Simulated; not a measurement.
# C2H4Br2: rigid scan of one bond length from a Python script

How does the energy of C2H4Br2 change as one bond is stretched? The task is a rigid scan of one bond length, for C2H4Br2.

Program: the Python package of the program. Level of theory: CAM-B3LYP/def2-SVP. These are calculated values, not measurements.

**1. Starting point**

Bond lengths: Br1–C2 1.937 Å, C2–C3 1.503 Å, C3–Br4 1.938 Å, C2–H5 1.115 Å, C2–H6 1.094 Å, C3–H7 1.113 Å, C3–H8 1.118 Å. Angles: Br1–C2–C3 111.4°, Br1–C2–H5 101.4°, Br1–C2–H6 105.2°, C3–C2–H5 112.8°, C3–C2–H6 115.0°, H5–C2–H6 110.0°, C2–C3–Br4 112.0°, C2–C3–H7 114.4°, C2–C3–H8 109.3°, Br4–C3–H7 106.3°, Br4–C3–H8 105.8°, H7–C3–H8 108.6°.

No structure file is read: the coordinates are typed or built in the script.

**2. The code**

Input file run_scan.py:

```python
"""Stretching a bond of C2H4Br2, the rest held rigid."""

import dft
import matplotlib.pyplot as plt
import numpy as np

GEOMETRY = """
Br   -2.08790    0.27700   -0.73610
C    -0.44270    0.59330    0.23630
C     0.63340   -0.37130   -0.17820
Br    0.39290   -2.11830    0.62560
H    -0.21450    1.64610   -0.05270
H    -0.72120    0.54820    1.29320
H     0.70180   -0.53930   -1.27650
H     1.62310   -0.00130    0.18850
"""

mol = dft.Crystal.molecule()
for line in GEOMETRY.strip().splitlines():
    symbol, *xyz = line.split()
    mol = mol.atom(symbol, [float(v) for v in xyz])

symbols = [site.symbol for site in mol.cartesian_sites]
start = np.array([site.position_ang for site in mol.cartesian_sites])
axis = (start[7] - start[2]) / np.linalg.norm(start[7] - start[2])
moving = [7]
lengths, energies = [0.984, 1.029, 1.074, 1.118, 1.163, 1.208, 1.253, 1.32], []
for length in lengths:
    xyz = start.copy()
    xyz[moving] += (length - np.linalg.norm(start[7] - start[2])) * axis
    point = dft.Crystal.molecule()
    for symbol, place in zip(symbols, xyz):
        point = point.atom(symbol, place.tolist())
    setup = point.calculation()
    setup = setup.basis(gaussian="def2-SVP").functional("cam_b3lyp")
    r = setup.run(threads=1).report
    energies.append(r["free_energy_ev"])
    print(f"r = {length:6.3f} A  E = {energies[-1]:.5f} eV  <S^2> = {abs(r['mean_field']['state']['spin_squared']):.3f}")

# quartic fit about the minimum
fit = np.polynomial.Polynomial.fit(lengths, np.array(energies) - min(energies), 4).convert()
roots = [r.real for r in fit.deriv().roots() if abs(r.imag) < 1e-9 and fit.deriv(2)(r.real) > 0]
r_e = min(roots, key=lambda r: abs(r - lengths[int(np.argmin(energies))]))
print(f"minimum of the fit at {r_e:.4f} A, force constant {fit.deriv(2)(r_e):.2f} eV/A^2")
plt.figure(figsize=(4.5, 3))
plt.plot(lengths, np.array(energies) - min(energies), "o-")
plt.xlabel("bond length (A)")
plt.ylabel("E - E(min) (eV)")
plt.tight_layout()
plt.savefig("scan.png", dpi=100)
```

**3. The input behind the calls**

The package turns the script's settings into the engine's input (first run):

```yaml
crystal:
  periodic: [false, false, false]
  atoms:
    - { symbol: Br, position_ang: [-2.0879, 0.277, -0.7361] }
    - { symbol: C, position_ang: [-0.4427, 0.5933, 0.2363] }
    - { symbol: C, position_ang: [0.6334, -0.3713, -0.1782] }
    - { symbol: Br, position_ang: [0.3929, -2.1183, 0.6256] }
    - { symbol: H, position_ang: [-0.2145, 1.6461, -0.0527] }
    - { symbol: H, position_ang: [-0.7212, 0.5482, 1.2932] }
    - { symbol: H, position_ang: [0.7018, -0.5393, -1.2765] }
    - { symbol: H, position_ang: [1.504146456496018, -0.04577086096440669, 0.14442577103878937] }
basis:
  gaussian:
    orbitals: def2-SVP
hamiltonian:
  xc: cam_b3lyp
```

**4. Running it**

Started as:

```sh
$ python run_scan.py
```

The program printed:

```text
r =  0.984 A  E = -142218.52873 eV  <S^2> = 0.000
r =  1.029 A  E = -142218.71341 eV  <S^2> = 0.000
r =  1.074 A  E = -142218.79642 eV  <S^2> = 0.000
r =  1.118 A  E = -142218.80118 eV  <S^2> = 0.000
r =  1.163 A  E = -142218.74574 eV  <S^2> = 0.000
r =  1.208 A  E = -142218.64363 eV  <S^2> = 0.000
r =  1.253 A  E = -142218.50627 eV  <S^2> = 0.000
r =  1.320 A  E = -142218.25544 eV  <S^2> = 0.000
minimum of the fit at 1.0987 A, force constant 33.89 eV/A^2
```

Run time: 24 s. Hardware: 1 thread of Intel Xeon 6975P-C (Granite Rapids), shared host; peak memory 0.42 GiB.

**5. Inputs of later runs**

The engine's inputs for some of the other runs:

Run 4, against run 1:

```diff
@@ -11 +11 @@
-    - { symbol: H, position_ang: [1.504146456496018, -0.04577086096440669, 0.14442577103878937] }
+    - { symbol: H, position_ang: [1.6227237178481182, -0.0014406733315108131, 0.18836058132252698] }
```

Run 5, against run 1:

```diff
@@ -11 +11 @@
-    - { symbol: H, position_ang: [1.504146456496018, -0.04577086096440669, 0.14442577103878937] }
+    - { symbol: H, position_ang: [1.6625444399439726, 0.013446329978043736, 0.20311480865661793] }
```

Run 8, against run 1:

```diff
@@ -11 +11 @@
-    - { symbol: H, position_ang: [1.504146456496018, -0.04577086096440669, 0.14442577103878937] }
+    - { symbol: H, position_ang: [1.8014745148117317, 0.0653854304136008, 0.25459066846666867] }
```

**6. What each run gave**

One row for each of the 8 runs:

| run | distance (Å) | energy from run 4 (eV) | SCF cycles | CPU time (s) |
| --- | --- | --- | --- | --- |
| 1 | 0.98 | 0.2725 | 16 | 2.9 |
| 2 | 1.03 | 0.0878 | 16 | 2.9 |
| 3 | 1.07 | 0.0048 | 16 | 2.9 |
| 4 | 1.12 | 0.0000 | 16 | 2.9 |
| 5 | 1.16 | 0.0554 | 16 | 2.9 |
| 6 | 1.21 | 0.1576 | 16 | 2.9 |
| 7 | 1.25 | 0.2949 | 16 | 2.9 |
| 8 | 1.32 | 0.5457 | 16 | 3 |

**7. Results**

| quantity | value |
| --- | --- |
| bond length at the fit's minimum | 1.0987 Å |
| runs compared | 8 |
| range of energy | 0.546 eV |
| lowest point, distance (Å) | 1.12 |

The curve has its lowest point inside the range, at 1.12. The ends stand 0.272 and 0.546 eV above it. The distance scanned is the script's pair 2, 7. Notes:
- The rest of the molecule is held rigid at a force-field or estimated start geometry, and the basis set is modest; single-reference methods fail as a bond breaks.
- The orbitals are restricted, so S² is zero by construction.
